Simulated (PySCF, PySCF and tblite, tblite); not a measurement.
# C₅H₇F₃O₂: conformers and averaged spectra

Which conformers does C₅H₇F₃O₂ (`FC(F)(F)C1COCOC1`) populate, and what do their averaged NMR parameters look like?

Computed with tblite 0.8.0 (tight binding) and PySCF 2.14.0 (DFT, with response routines of our own); each step states its level. Atoms count from 0 throughout.

## 1. The starting structure

17 atoms, charge 0, multiplicity 1; geometry from: MMFF94s geometry.

Bonds of the start (Å): C1–C4 1.49, C1–F2 1.36, C1–F3 1.35, C4–C5 1.52, C4–C9 1.52, C4–H10 1.11, C5–H11 1.10, C5–H12 1.11, C5–O6 1.42, C7–H13 1.09, C7–H14 1.10, C7–O8 1.42, C9–H15 1.10, C9–H16 1.09, F0–C1 1.35, O6–C7 1.42, O8–C9 1.42.

## 2. GFN2-xTB relaxation, conformer 1

What the job is given:

```
{"job": {"xc": "GFN2-xTB", "basis": "xTB", "kind": "relax"}, "charge": 0, "multiplicity": 1}
F      2.690300     1.123300     0.209900
C      1.968600    -0.010600     0.339600
F      2.736700    -1.027300    -0.134600
F      1.803000    -0.225700     1.663100
C      0.653400     0.071200    -0.359200
C     -0.135600    -1.219900    -0.220900
O     -1.405100    -1.082900    -0.847400
C     -2.131700     0.005700    -0.285200
O     -1.450200     1.233500    -0.465700
C     -0.186700     1.217200     0.181500
H      0.817200     0.248300    -1.438800
H      0.388800    -2.051100    -0.705400
H     -0.281200    -1.495800     0.843000
H     -2.346200    -0.176500     0.769400
H     -3.097000     0.074800    -0.815000
H      0.299800     2.181100    -0.009000
H     -0.331200     1.146900     1.264600
```

Run with:

```
$ OMP_NUM_THREADS=1 python ens_run.py task.json out
```

The driver reads the study from task.json and runs its stages one after another.

What it wrote:

```text
step      E/eV     max force
  0    -996.50711    0.959
  1    -996.55797    0.358
  2    -996.57043    0.311
  3    -996.58566    0.233
  4    -996.59240    0.173
  5    -996.59655    0.125
  6    -996.59887    0.114
  7    -996.60035    0.102
  8    -996.60101    0.055
  9    -996.60142    0.055
 10    -996.60181    0.058
 11    -996.60220    0.071
 12    -996.60246    0.053
 13    -996.60261    0.032
 14    -996.60261    0.032
 15    -996.60267    0.025
 16    -996.60280    0.014
 17    -996.60282    0.012
 18    -996.60287    0.011
 19    -996.60289    0.009
 20    -996.60290    0.009
 21    -996.60292    0.008
 22    -996.60293    0.012
 23    -996.60295    0.011
 24    -996.60295    0.008
 25    -996.60296    0.008
 26    -996.60297    0.010
 27    -996.60298    0.009
 28    -996.60298    0.005
 29    -996.60299    0.005
 30    -996.60299    0.004
```

Gain 0.096 eV; displacement 0.04 Å root mean square.

**GFN2-xTB relaxation, conformer 2**

What the job is given:

```
{"job": {"xc": "GFN2-xTB", "basis": "xTB", "kind": "relax"}, "charge": 0, "multiplicity": 1}
F      1.717700    -0.079200     1.384300
C      1.764200    -0.490900     0.099600
F      2.766600     0.195300    -0.502400
F      2.159900    -1.785500     0.111900
C      0.470300    -0.349500    -0.650200
C     -0.641000    -1.167800    -0.017500
O     -1.097900    -0.572700     1.188500
C     -1.514000     0.770500     0.991000
O     -0.448400     1.574700     0.516400
C      0.042000     1.108700    -0.726300
H      0.646400    -0.722200    -1.675300
H     -1.490400    -1.265200    -0.699800
H     -0.304300    -2.182700     0.222200
H     -1.844500     1.166200     1.947000
H     -2.375700     0.813100     0.299100
H     -0.739600     1.241500    -1.475900
H      0.881900     1.757700    -1.022700
```

What it wrote:

```text
step      E/eV     max force
  0    -996.42620    1.004
  1    -996.47857    0.362
  2    -996.49190    0.319
  3    -996.50695    0.205
  4    -996.51249    0.168
  5    -996.51614    0.106
  6    -996.51795    0.093
  7    -996.51875    0.046
  8    -996.51899    0.038
  9    -996.51899    0.038
 10    -996.51908    0.034
 11    -996.51929    0.022
 12    -996.51933    0.017
 13    -996.51940    0.012
 14    -996.51942    0.012
 15    -996.51944    0.013
 16    -996.51947    0.012
 17    -996.51950    0.012
 18    -996.51954    0.018
 19    -996.51959    0.020
 20    -996.51962    0.017
 21    -996.51966    0.014
 22    -996.51970    0.014
 23    -996.51974    0.018
 24    -996.51978    0.016
 25    -996.51980    0.010
 26    -996.51981    0.008
 27    -996.51983    0.009
 28    -996.51984    0.010
 29    -996.51985    0.009
 30    -996.51987    0.011
 31    -996.51989    0.012
 32    -996.51991    0.011
 33    -996.51993    0.012
 34    -996.51995    0.010
 35    -996.51996    0.008
 36    -996.51998    0.008
 37    -996.51999    0.009
 38    -996.52000    0.007
 39    -996.52000    0.005
 40    -996.52001    0.004
 41    -996.52001    0.004
 42    -996.52001    0.003
```

Gain 0.094 eV; displacement 0.04 Å root mean square.

## 3. GFN2-xTB relaxation, conformer 3

What the job is given:

```
{"job": {"xc": "GFN2-xTB", "basis": "xTB", "kind": "relax"}, "charge": 0, "multiplicity": 1}
F     -2.615700    -1.258400    -0.202000
C     -1.977600    -0.097900     0.061000
F     -2.710700     0.902600    -0.429900
F     -1.938900     0.053100     1.401600
C     -0.598000    -0.106400    -0.536900
C      0.087000     1.224400    -0.285900
O      1.489500     1.060900    -0.515000
C      2.065300     0.194000     0.472000
O      1.146600    -0.771500     0.996200
C      0.256100    -1.249100    -0.011100
H     -0.716000    -0.254200    -1.627100
H     -0.281900     1.985700    -0.973500
H     -0.073600     1.602600     0.745100
H      2.442700     0.791900     1.295600
H      2.903800    -0.325000     0.015900
H      0.857200    -1.687900    -0.809700
H     -0.342800    -2.052800     0.412400
```

What it wrote:

```text
step      E/eV     max force
  0    -996.27200    1.168
  1    -996.34631    0.366
  2    -996.36780    0.347
  3    -996.38735    0.315
  4    -996.40240    0.291
  5    -996.41105    0.196
  6    -996.41624    0.168
  7    -996.41925    0.126
  8    -996.42062    0.074
  9    -996.42126    0.062
 10    -996.42177    0.062
 11    -996.42227    0.064
 12    -996.42259    0.043
 13    -996.42274    0.028
 14    -996.42274    0.028
 15    -996.42279    0.024
 16    -996.42291    0.012
 17    -996.42292    0.011
 18    -996.42295    0.011
 19    -996.42297    0.011
 20    -996.42298    0.008
 21    -996.42300    0.008
 22    -996.42301    0.008
 23    -996.42302    0.008
 24    -996.42303    0.008
 25    -996.42304    0.007
 26    -996.42305    0.009
 27    -996.42307    0.009
 28    -996.42308    0.008
 29    -996.42308    0.006
 30    -996.42309    0.007
 31    -996.42310    0.007
 32    -996.42310    0.007
 33    -996.42311    0.005
 34    -996.42311    0.005
 35    -996.42312    0.005
 36    -996.42312    0.006
 37    -996.42313    0.006
 38    -996.42313    0.005
 39    -996.42314    0.005
 40    -996.42315    0.007
 41    -996.42316    0.010
 42    -996.42317    0.012
 43    -996.42319    0.013
 44    -996.42322    0.014
 45    -996.42326    0.015
 46    -996.42330    0.018
 47    -996.42333    0.016
 48    -996.42336    0.009
 49    -996.42337    0.009
 50    -996.42338    0.009
 51    -996.42340    0.009
 52    -996.42342    0.010
 53    -996.42343    0.010
 54    -996.42346    0.012
 55    -996.42348    0.014
 56    -996.42351    0.018
 57    -996.42354    0.018
 58    -996.42358    0.015
 59    -996.42360    0.011
 60    -996.42362    0.011
 61    -996.42364    0.009
 62    -996.42365    0.008
 63    -996.42366    0.006
 64    -996.42366    0.005
 65    -996.42367    0.004
 66    -996.42367    0.004
 67    -996.42367    0.004
```

The energy fell by 0.152 eV, and the atoms moved 0.07 Å (root mean square).

## 4. DFT optimisation, start 1: PBE0-D3(BJ)/def2-SVP

What the job is given:

```
{"job": {"kind": "geom", "xc": "PBE0", "basis": "def2-SVP", "d3": "d3bj", "grid": 1, "maxiter": 40}, "charge": 0, "multiplicity": 1}
F      2.702839     1.107389     0.225642
C      1.980514    -0.015103     0.347881
F      2.744389    -1.014716    -0.114656
F      1.832800    -0.229222     1.664859
C      0.653762     0.075673    -0.378683
C     -0.156992    -1.223704    -0.224068
O     -1.418588    -1.073483    -0.830409
C     -2.123777     0.003858    -0.288353
O     -1.465806     1.224809    -0.456142
C     -0.207357     1.225308     0.174774
H      0.856846     0.252511    -1.439688
H      0.330378    -2.061749    -0.725276
H     -0.273964    -1.454729     0.847050
H     -2.312869    -0.175709     0.790482
H     -3.065531     0.073463    -0.834817
H      0.242877     2.197775    -0.031538
H     -0.326520     1.099657     1.263033
```

What it wrote:

```text
step      E/eV     max force
  0    -17512.83390   0.7871
  1    -17512.85962   0.2997
  2    -17512.86143   0.0381
  3    -17512.86147   0.0099
```

Run time: 50 s. Hardware: 1 thread of Arm Neoverse V2, shared host; peak memory 0.73 GiB.

The energy fell by 0.028 eV, and the atoms moved 0.02 Å (root mean square).

## 5. DFT optimisation, start 2: PBE0-D3(BJ)/def2-SVP

What the job is given:

```
{"job": {"kind": "geom", "xc": "PBE0", "basis": "def2-SVP", "d3": "d3bj", "grid": 1, "maxiter": 40}, "charge": 0, "multiplicity": 1}
F      1.707851    -0.080753     1.373383
C      1.764977    -0.493479     0.112987
F      2.761427     0.193723    -0.476339
F      2.170291    -1.776994     0.142156
C      0.466050    -0.350482    -0.672622
C     -0.664582    -1.164168    -0.017908
O     -1.095862    -0.568300     1.180838
C     -1.487202     0.757671     0.987947
O     -0.455623     1.567022     0.509017
C      0.021340     1.121639    -0.736863
H      0.672519    -0.728485    -1.677626
H     -1.502157    -1.228776    -0.730930
H     -0.331763    -2.171070     0.241235
H     -1.768897     1.149837     1.965898
H     -2.349153     0.795718     0.287854
H     -0.769513     1.211288    -1.498860
H      0.853298     1.777640    -1.000077
```

What it wrote:

```text
step      E/eV     max force
  0    -17512.78995   1.0226
  1    -17512.81937   0.3367
  2    -17512.82298   0.0631
  3    -17512.82306   0.0306
  4    -17512.82308   0.0073
```

Run time: 64 s. Hardware: 1 thread of Arm Neoverse V2, shared host; peak memory 0.74 GiB.

Gain 0.033 eV; displacement 0.04 Å root mean square.

## 6. DFT optimisation, start 3: PBE0-D3(BJ)/def2-SVP

What the job is given:

```
{"job": {"kind": "geom", "xc": "PBE0", "basis": "def2-SVP", "d3": "d3bj", "grid": 1, "maxiter": 40}, "charge": 0, "multiplicity": 1}
F     -2.646605    -1.242861    -0.122252
C     -1.971282    -0.102968     0.095562
F     -2.750800     0.891459    -0.363189
F     -1.900182     0.052038     1.420639
C     -0.614862    -0.110551    -0.587605
C      0.125145     1.221124    -0.328783
O      1.507013     1.022790    -0.496030
C      2.036295     0.189808     0.502954
O      1.119825    -0.753849     0.977963
C      0.289478    -1.242822    -0.045070
H     -0.797210    -0.253085    -1.655853
H     -0.169199     1.987670    -1.045549
H     -0.089542     1.570364     0.690775
H      2.344034     0.772057     1.385020
H      2.915386    -0.295638     0.048936
H      0.896159    -1.646772    -0.866444
H     -0.300649    -2.046732     0.397355
```

What it wrote:

```text
step      E/eV     max force
  0    -17512.62212   0.8043
  1    -17512.64920   0.2755
  2    -17512.65045   0.1280
  3    -17512.65213   0.0827
  4    -17512.65243   0.0229
```

Wall time 69 s (1 thread of Arm Neoverse V2, shared host); peak memory 0.73 GiB.

Relaxing gained 0.030 eV and moved the atoms by 0.03 Å on average (rms).

## 7. Shieldings, conformer 1: PBE0/pcSseg-1

What the job is given:

```
{"job": {"xc": "PBE0", "basis": "pcSseg-1", "kind": "nmr", "pop": true}, "charge": 0, "multiplicity": 1}
F      2.685672     1.104461     0.198107
C      1.974363    -0.016116     0.353949
F      2.709891    -1.029746    -0.114070
F      1.824589    -0.210064     1.671956
C      0.646437     0.072938    -0.352637
C     -0.157738    -1.223009    -0.233940
O     -1.411417    -1.062876    -0.840812
C     -2.115942     0.003558    -0.292634
O     -1.460630     1.218272    -0.462498
C     -0.210314     1.227144     0.171507
H      0.862735     0.253806    -1.417334
H      0.352582    -2.055317    -0.736922
H     -0.272969    -1.486539     0.837617
H     -2.290844    -0.180295     0.793025
H     -3.075078     0.070633    -0.821765
H      0.260491     2.198113    -0.033411
H     -0.328827     1.127063     1.269955
```

What it wrote:

```text
coarse grid: 15200 points
cycle   1  E = -643.6919158999  dE =  1.808e+00  |g| = 1.097e+00  |ddm| = 3.638e+00
cycle   2  E = -643.4671208903  dE =  2.248e-01  |g| = 1.632e+00  |ddm| = 1.700e+00
cycle   3  E = -643.8926899535  dE = -4.256e-01  |g| = 8.498e-02  |ddm| = 1.127e+00
cycle   4  E = -643.8937808137  dE = -1.091e-03  |g| = 4.330e-02  |ddm| = 9.357e-02
cycle   5  E = -643.8941855875  dE = -4.048e-04  |g| = 8.931e-03  |ddm| = 4.089e-02
cycle   6  E = -643.8941997705  dE = -1.418e-05  |g| = 2.128e-03  |ddm| = 6.856e-03
cycle   7  E = -643.8942004701  dE = -6.996e-07  |g| = 5.255e-04  |ddm| = 1.417e-03
final grid: 150872 points
cycle   8  E = -643.9957862854  dE = -5.954e-05  |g| = 1.383e-02  |ddm| = 3.174e-02
cycle   9  E = -643.9957510174  dE =  3.527e-05  |g| = 2.006e-02  |ddm| = 2.008e-02
cycle  10  E = -643.9958198423  dE = -6.882e-05  |g| = 9.393e-04  |ddm| = 1.255e-02
cycle  11  E = -643.9958200322  dE = -1.899e-07  |g| = 2.905e-04  |ddm| = 1.217e-03
cycle  12  E = -643.9958200500  dE = -1.777e-08  |g| = 6.409e-05  |ddm| = 2.848e-04
cycle  13  E = -643.9958200507  dE = -7.039e-10  |g| = 1.920e-05  |ddm| = 6.193e-05
converged SCF energy = -643.9958200507

GIAO shielding tensors (ppm)
atom      isotropic    diamagn.    paramagn.     s11        s22        s33       span
  0 F      261.101     472.536    -211.435    169.950    269.553    343.800    173.850
  1 C       54.268     245.107    -190.839     50.763     53.779     58.261      7.498
  2 F      261.647     472.632    -210.985    170.126    271.017    343.799    173.674
  3 F      271.234     475.381    -204.147    184.506    284.821    344.374    159.869
  4 C      144.633     254.715    -110.081    132.023    132.356    169.521     37.498
  5 C      118.770     245.553    -126.784     94.913    105.065    156.331     61.419
  6 O      269.785     395.484    -125.699    186.740    293.662    328.954    142.214
  7 C       89.635     243.354    -153.719     69.015     90.390    109.500     40.485
  8 O      270.033     395.473    -125.440    186.758    294.280    329.060    142.302
  9 C      118.744     245.544    -126.800     94.923    105.031    156.279     61.357
 10 H       28.958      31.815      -2.857     26.271     28.257     32.347      6.076
 11 H       27.129      29.296      -2.167     22.128     28.017     31.242      9.114
 12 H       27.897      30.436      -2.538     23.197     29.191     31.304      8.107
 13 H       26.962      29.045      -2.084     22.310     26.521     32.054      9.744
 14 H       26.335      27.017      -0.682     21.986     25.200     31.820      9.834
 15 H       27.131      29.270      -2.140     22.156     27.993     31.243      9.087
 16 H       27.882      30.434      -2.552     23.154     29.187     31.307      8.153
```

It took 35 s on 1 thread of Arm Neoverse V2, shared host; peak memory 1.3 GiB.

Key values: HOMO -8.18 eV, LUMO 1.50 eV; dipole 0.96 D.

Orbitals, density, ELF and potential are computed afterwards from the orbital file.

Frontier orbitals at PBE0/pcSseg-1, with the share of their density that lies nearest to each atom:

| orbital | energy (eV) | lies on |
| --- | --- | --- |
| HOMO | -8.18 | O6, O8 about 35 % each; C4 10 % |
| LUMO | 1.50 | H11, H13, H15 about 13 % each; 4 H atoms about 9 % each |

ELF in a plane through or near 11 of the atoms.

Values, 10 rows by 14 columns:
```
0.00 0.00 0.00 0.00 0.00 0.00 0.00 0.00 0.00 0.00 0.00 0.00 0.00 0.00
0.00 0.00 0.00 0.00 0.00 0.00 0.02 0.02 0.00 0.00 0.00 0.00 0.00 0.00
0.00 0.00 0.00 0.02 0.03 0.02 0.99 0.96 0.02 0.21 0.01 0.00 0.00 0.00
0.00 0.00 0.11 0.73 0.84 0.04 0.86 0.71 0.66 0.90 0.17 0.00 0.00 0.00
0.00 0.00 0.32 0.87 0.65 0.23 0.76 0.56 0.72 0.78 0.40 0.85 0.10 0.00
0.00 0.00 0.02 0.19 0.52 0.87 0.33 0.58 0.18 0.29 0.98 1.00 0.50 0.00
0.00 0.00 0.26 0.86 0.65 0.09 0.51 0.27 0.75 0.83 0.06 0.09 0.00 0.00
0.00 0.00 0.01 0.18 0.34 0.01 1.00 0.96 0.12 0.67 0.13 0.00 0.00 0.00
0.00 0.00 0.00 0.00 0.00 0.00 0.64 0.50 0.00 0.00 0.00 0.00 0.00 0.00
0.00 0.00 0.00 0.00 0.00 0.00 0.00 0.00 0.00 0.00 0.00 0.00 0.00 0.00
```
The map spans 11.5 Å across and 9.5 Å up, centred on the molecule. Atoms in the plane (x, y in Å): F0 (-2.7, 1.1), F2 (-2.7, -1.1), C4 (-0.6, 0.0), C5 (0.2, -1.2), O6 (1.5, -1.2), C7 (2.1, 0.0), O8 (1.5, 1.2), C9 (0.2, 1.2), H11 (-0.3, -2.2), H14 (3.2, 0.0), H15 (-0.3, 2.2).

On the surface of density 0.002 e/bohr³ the electrostatic potential runs from -1.16 V near O6 to 0.99 V near H10.

## 8. Single-point energy, conformer 1: PBE0/def2-SVPD

The job, as its differences from that of step 7:

```diff
@@ -1,2 +1,2 @@
-{"job": {"xc": "PBE0", "basis": "pcSseg-1", "kind": "nmr", "pop": true}, "charge": 0, "multiplicity": 1}
+{"job": {"xc": "PBE0", "basis": "def2-SVPD", "kind": "sp"}, "charge": 0, "multiplicity": 1}
 F      2.685672     1.104461     0.198107
```

What it wrote:

```text
coarse grid: 15200 points
cycle   1  E = -643.3237881820  dE =  1.728e+00  |g| = 1.034e+00  |ddm| = 5.956e+00
cycle   2  E = -643.1039613789  dE =  2.198e-01  |g| = 1.550e+00  |ddm| = 3.208e+00
cycle   3  E = -643.5132047750  dE = -4.092e-01  |g| = 9.096e-02  |ddm| = 2.093e+00
cycle   4  E = -643.5145375371  dE = -1.333e-03  |g| = 4.369e-02  |ddm| = 2.105e-01
cycle   5  E = -643.5149389559  dE = -4.014e-04  |g| = 9.756e-03  |ddm| = 7.173e-02
cycle   6  E = -643.5149545945  dE = -1.564e-05  |g| = 2.730e-03  |ddm| = 1.809e-02
cycle   7  E = -643.5149558874  dE = -1.293e-06  |g| = 4.763e-04  |ddm| = 3.577e-03
final grid: 150872 points
cycle   8  E = -643.6160917107  dE = -6.298e-05  |g| = 1.314e-02  |ddm| = 1.852e-01
cycle   9  E = -643.6160578194  dE =  3.389e-05  |g| = 1.912e-02  |ddm| = 3.883e-02
cycle  10  E = -643.6161237474  dE = -6.593e-05  |g| = 9.944e-04  |ddm| = 2.295e-02
cycle  11  E = -643.6161239766  dE = -2.292e-07  |g| = 2.872e-04  |ddm| = 2.384e-03
cycle  12  E = -643.6161239944  dE = -1.783e-08  |g| = 7.515e-05  |ddm| = 6.481e-04
cycle  13  E = -643.6161239954  dE = -1.015e-09  |g| = 2.246e-05  |ddm| = 1.834e-04
cycle  14  E = -643.6161239955  dE = -8.436e-11  |g| = 6.319e-06  |ddm| = 3.335e-05
converged SCF energy = -643.6161239955
```

Run time: 23 s. Hardware: 1 thread of Arm Neoverse V2, shared host; peak memory 1.1 GiB.

This run: HOMO -8.31 eV, LUMO 0.62 eV; dipole 1.04 D.

(Continued in part 2 of 3.)
